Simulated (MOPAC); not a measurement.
# C3H3Br (SMILES BrC1C=C1): PM6-ORG (COSMO acetone)

Aim: the adiabatic singlet–triplet gap of C3H3Br at PM6-ORG (COSMO acetone), from 2 runs. 

The calculation is run with MOPAC 23.2.5.

6 further runs of the same task are left out: 6 set aside as unsound or not needed.

## Step 1: The system as given

C3H3Br: 7 atoms, total charge 0, spin state singlet. As SMILES, `BrC1C=C1`. The shape is that of a GFN2-xTB optimisation. The run starts from this shape.

Bond lengths: Br1–C2 1.976 Å, C2–C3 1.480 Å, C2–C4 1.480 Å, C3–C4 1.305 Å, C2–H5 1.081 Å, C3–H6 1.061 Å, C4–H7 1.062 Å. Some angles: Br1–C2–C3 119.6°, Br1–C2–C4 119.6°, C3–C2–C4 52.3°, C2–C3–C4 63.9°, C2–C4–C3 63.8°, Br1–C2–H5 108.3°, C3–C2–H5 123.8°, C4–C2–H5 123.8°, C2–C3–H6 144.8°, C4–C3–H6 151.3°.

## Step 2: A structure relaxation at PM6-ORG (COSMO acetone)

The input, mol.xyz:

```xyz
7
PM6-ORG optimise
Br    -2.212950    -0.295790    -0.611970
C     -0.305540     0.215920    -0.549790
C      0.347100     0.449820     0.758020
C      0.664320    -0.658910     0.147110
H     -0.074320     0.775500    -1.444840
H      0.405880     1.101980     1.593450
H      1.175510    -1.588510     0.108020
```

The input, mol.mop:

```
CYCLES=200 EPS=20.5 EF GNORM=0.05 PM6-ORG THREADS=1 AUX(PRECISION=6)
PM6-ORG optimise

Br -2.21295 1 -0.29579 1 -0.61197 1
C  -0.30554 1  0.21592 1 -0.54979 1
C   0.34710 1  0.44982 1  0.75802 1
C   0.66432 1 -0.65891 1  0.14711 1
H  -0.07432 1  0.77550 1 -1.44484 1
H   0.40588 1  1.10198 1  1.59345 1
H   1.17551 1 -1.58851 1  0.10802 1
```

On the command line:

```
obabel mol.xyz -omop -xk "CYCLES=200 EPS=20.5 EF GNORM=0.05 PM6-ORG THREADS=1 AUX(PRECISION=6)" -O mol.mop
mopac mol.mop
```

mol.out:

```text
MOPAC v23.2.5
PM6-ORG CALCULATION RESULTS
[...]
 *  GNORM      - EXIT WHEN GRADIENT NORM DROPS BELOW 0.050
[...]
           Empirical Formula: C3 H3 Br  =     7 atoms
      MOLECULAR POINT GROUP   :   Cs
[...]
 CYCLE:     1 TIME:   0.008 TIME LEFT:  2.00D  GRAD.:   248.617 HEAT:  64.24128
[...]
 CYCLE:    23 TIME:   0.000 TIME LEFT:  2.00D  GRAD.:     0.055 HEAT:  61.77894
[...]
     SCF FIELD WAS ACHIEVED
[...]
          FINAL HEAT OF FORMATION =         61.77894 KCAL/MOL =     258.48308 KJ/MOL
          VAN DER WAALS AREA      =        109.70 SQUARE ANGSTROMS
          DIELECTRIC ENERGY       =         -0.17678 EV
          COSMO AREA              =        109.70 SQUARE ANGSTROMS
          COSMO VOLUME            =         96.29 CUBIC ANGSTROMS
          GRADIENT NORM           =          0.05529          =       0.02090 PER ATOM
          IONIZATION POTENTIAL    =         10.227143 EV
          HOMO LUMO ENERGIES (EV) =        -10.227  0.652
          NO. OF FILLED LEVELS    =         11
          MOLECULAR WEIGHT        =        118.9607         POINT GROUP:  Cs
[...]
                             CARTESIAN COORDINATES
   1   Br       -2.204821805    -0.295452696    -0.608594064
   2    C       -0.284000986     0.226009181    -0.556537705
   3    C        0.332788969     0.452251842     0.769696075
   4    C        0.655034194    -0.675259466     0.147940011
   5    H       -0.130561836     0.779998992    -1.481342991
   6    H        0.397356586     1.119992517     1.594318142
   7    H        1.175007172    -1.600808706     0.093717787
           Empirical Formula: C3 H3 Br  =     7 atoms
      MOLECULAR POINT GROUP   :   Cs
[...]
              NET ATOMIC CHARGES AND DIPOLE CONTRIBUTIONS
  ATOM NO.   TYPE          CHARGE      No. of ELECS.   s-Pop       p-Pop       d-Pop
    1         Br          -0.297748        7.2977     1.98906     5.30406     0.00463
    2          C           0.034826        3.9652     1.02374     2.94143
    3          C          -0.048933        4.0489     1.04797     3.00096
    4          C          -0.047873        4.0479     1.04796     2.99992
    5          H           0.109232        0.8908     0.89077
    6          H           0.125289        0.8747     0.87471
    7          H           0.125208        0.8748     0.87479
 DIPOLE           X         Y         Z       TOTAL
 POINT-CHG.     3.754     0.630     0.801     3.890
 HYBRID        -0.251    -0.072    -0.001     0.261
 SUM            3.503     0.558     0.800     3.637
[...]
 * JOB ENDED NORMALLY *
[...]
```

It took 0.12 s on 1 thread of AMD EPYC 9R45 (Zen 5), shared host.

Step by step:

| step | energy from the first frame kept (eV) | largest force (eV/Å) |
| --- | --- | --- |
| 0 | 0.0000 | 7.6166 |
| 1 | -0.0645 | 1.7424 |
| 2 | -0.0808 | 0.8922 |
| 3 | -0.0948 | 0.8776 |
| 4 | -0.0988 | 0.5800 |
| 5 | -0.1016 | 0.5121 |
| 6 | -0.1038 | 0.2004 |
| 7 | -0.1049 | 0.3684 |
| 8 | -0.1058 | 0.0763 |
| 9 | -0.1064 | 0.0636 |
| 10 | -0.1067 | 0.0651 |
| 11 | -0.1068 | 0.0311 |
| 12 | -0.1068 | 0.0384 |
| 13 | -0.1068 | 0.0074 |
| 14 | -0.1068 | 0.0047 |
| 15 | -0.1068 | 0.0045 |
| 16 | -0.1068 | 0.0052 |
| 17 | -0.1068 | 0.0035 |
| 18 | -0.1068 | 0.0021 |
| 19 | -0.1068 | 0.0017 |
| 20 | -0.1068 | 0.0016 |
| 21 | -0.1068 | 0.0017 |
| 22 | -0.1068 | 0.0017 |

After the run. Bond lengths: Br1–C2 1.991 Å, C2–C3 1.480 Å, C2–C4 1.480 Å, C3–C4 1.327 Å, C2–H5 1.089 Å, C3–H6 1.063 Å, C4–H7 1.063 Å. Some angles: Br1–C2–C3 117.7°, Br1–C2–C4 117.7°, C3–C2–C4 53.3°, C2–C3–C4 63.4°, C2–C4–C3 63.4°, Br1–C2–H5 104.3°, C3–C2–H5 128.6°, C4–C2–H5 128.7°, C2–C3–H6 144.7°, C4–C3–H6 151.9°.

## Step 3: The triplet, same level

Edit mol.xyz of step 2 so:

```diff
@@ -1,3 +1,3 @@
 7
-PM6-ORG optimise
+C3H3Br charge 0
 Br    -2.212950    -0.295790    -0.611970
```

The input, calc.mop:

```
UHF EPS=20.5 GNORM=0.05 TRIPLET CYCLES=200 EF PM6-ORG THREADS=1 AUX(PRECISION=6)
C3H3Br charge 0

Br -2.21295 1 -0.29579 1 -0.61197 1
C  -0.30554 1  0.21592 1 -0.54979 1
C   0.34710 1  0.44982 1  0.75802 1
C   0.66432 1 -0.65891 1  0.14711 1
H  -0.07432 1  0.77550 1 -1.44484 1
H   0.40588 1  1.10198 1  1.59345 1
H   1.17551 1 -1.58851 1  0.10802 1
```

On the command line:

```
obabel mol.xyz -omop -xk "UHF EPS=20.5 GNORM=0.05 TRIPLET CYCLES=200 EF PM6-ORG THREADS=1 AUX(PRECISION=6)" -O calc.mop
mopac calc.mop
```

calc.out:

```text
MOPAC v23.2.5
PM6-ORG CALCULATION RESULTS
[...]
 *  GNORM      - EXIT WHEN GRADIENT NORM DROPS BELOW 0.050
[...]
           Empirical Formula: C3 H3 Br  =     7 atoms
      MOLECULAR POINT GROUP   :   Cs
[...]
 CYCLE:     1 TIME:   0.047 TIME LEFT:  2.00D  GRAD.:   242.103 HEAT:  135.8913
[...]
 CYCLE:   171 TIME:   0.008 TIME LEFT:  2.00D  GRAD.:     0.099 HEAT:  116.7330
[...]
     SCF FIELD WAS ACHIEVED
[...]
          FINAL HEAT OF FORMATION =        116.73296 KCAL/MOL =     488.41070 KJ/MOL
          VAN DER WAALS AREA      =        122.35 SQUARE ANGSTROMS
          DIELECTRIC ENERGY       =         -0.05641 EV
          COSMO AREA              =        122.35 SQUARE ANGSTROMS
          COSMO VOLUME            =        108.71 CUBIC ANGSTROMS
          GRADIENT NORM           =          0.09949          =       0.03760 PER ATOM
          IONIZATION POTENTIAL    =          8.148091 EV
          ALPHA SOMO LUMO (EV)    =         -8.148  1.039
          BETA  SOMO LUMO (EV)    =        -10.246 -2.975
          NO. OF ALPHA ELECTRONS  =         12
          NO. OF BETA  ELECTRONS  =         10
          MOLECULAR WEIGHT        =        118.9607         POINT GROUP:  Cs
[...]
                             CARTESIAN COORDINATES
   1   Br       -2.726137941    -0.474048806    -0.636397103
   2    C        0.649588600     0.575522388    -0.576083528
   3    C        0.540443304     0.532395449     0.794781537
   4    C        0.715384131    -0.679386502     0.166881062
   5    H        0.688458625     1.080522467    -1.499937493
   6    H        0.410417453     1.065837881     1.707389375
   7    H        0.836623761    -1.725955844     0.162284532
           Empirical Formula: C3 H3 Br  =     7 atoms
      MOLECULAR POINT GROUP   :   Cs
[...]
              NET ATOMIC CHARGES AND DIPOLE CONTRIBUTIONS
  ATOM NO.   TYPE          CHARGE      No. of ELECS.   s-Pop       p-Pop       d-Pop
    1         Br          -0.002863        7.0029     1.99999     5.00278     0.00009
    2          C          -0.209605        4.2096     1.02555     3.18406
    3          C           0.094836        3.9052     1.04683     2.85834
    4          C          -0.210039        4.2100     1.02554     3.18450
    5          H           0.111685        0.8883     0.88831
    6          H           0.104329        0.8957     0.89567
    7          H           0.111657        0.8883     0.88834
 DIPOLE           X         Y         Z       TOTAL
 POINT-CHG.    -0.068     0.543     0.920     1.071
 HYBRID         0.054     0.014     0.019     0.059
 SUM           -0.014     0.557     0.939     1.092
[...]
                    (S**2)  =    2.104413
[...]
 * JOB ENDED NORMALLY *
[...]
```

Run time: 1.2 s. Hardware: 1 thread of AMD EPYC 9R45 (Zen 5), shared host.

Steps, from the record of the run:

| step | energy from the first frame kept (eV) | largest force (eV/Å) |
| --- | --- | --- |
| 0 | 0.0000 | 7.2226 |
| 7 | -0.3208 | 0.3630 |
| 14 | -0.7715 | 0.4438 |
| 21 | -0.8043 | 0.1662 |
| 28 | -0.8175 | 0.0862 |
| 35 | -0.8217 | 0.0243 |
| 42 | -0.8227 | 0.0134 |
| 49 | -0.8239 | 0.0365 |
| 56 | -0.8236 | 0.2589 |
| 63 | -0.8254 | 0.0368 |
| 70 | -0.8268 | 0.0504 |
| 77 | -0.8278 | 0.0744 |
| 84 | -0.8282 | 0.0643 |
| 91 | -0.8290 | 0.0489 |
| 98 | -0.8292 | 0.0044 |
| 105 | -0.8293 | 0.0037 |
| 112 | -0.8293 | 0.0125 |
| 119 | -0.8300 | 0.0113 |
| 126 | -0.8309 | 0.0110 |
| 133 | -0.8309 | 0.0026 |
| 140 | -0.8310 | 0.0022 |
| 147 | -0.8308 | 0.0525 |
| 154 | -0.8310 | 0.0024 |
| 161 | -0.8308 | 0.0095 |
| 168 | -0.8308 | 0.0037 |
| 170 | -0.8308 | 0.0024 |

After the run. Bond lengths: C2–C3 1.376 Å, C2–C4 1.460 Å, C3–C4 1.376 Å, C2–H5 1.054 Å, C3–H6 1.065 Å, C4–H7 1.054 Å. Angles: C2–C3–C4 64.1°, C3–C2–C4 58.0°, C2–C4–C3 58.0°, C2–C3–H6 148.0°, C4–C3–H6 148.0°, C3–C2–H5 153.1°, C4–C2–H5 148.9°, C2–C4–H7 149.0°, C3–C4–H7 153.1°.

## Step 4: Outcome

At PM6-ORG (COSMO acetone):

| quantity | value |
| --- | --- |
| singlet: dipole moment | 3.64 D |
| singlet: HOMO energy | -10.23 eV |
| singlet: LUMO energy | 0.65 eV |
| singlet: HOMO–LUMO gap | 10.88 eV |
| singlet: heat of formation | 61.8 kcal/mol |
| triplet: dipole moment | 1.09 D |
| triplet: HOMO energy (over α and β) | -8.15 eV |
| triplet: LUMO energy (over α and β) | -2.98 eV |
| triplet: heat of formation | 116.7 kcal/mol |
| triplet: ⟨S²⟩ | 2.104 |
| adiabatic energy of the triplet above the singlet (no zero-point term) | 2.383 eV |

What this shows: The adiabatic energy of the triplet above the singlet (no zero-point term) is 2.38 eV (230 kJ/mol). The second species lost a bond as it relaxed, so this leads to another structure. The optimisation (singlet) took 22 steps and changed the energy by -0.107 eV. ⟨S²⟩ (triplet) is 2.10 where a pure triplet has 2.00: the reference is spin-contaminated. The optimisation (triplet) took 170 steps and changed the energy by -0.831 eV. Bonds broke or formed on the way.
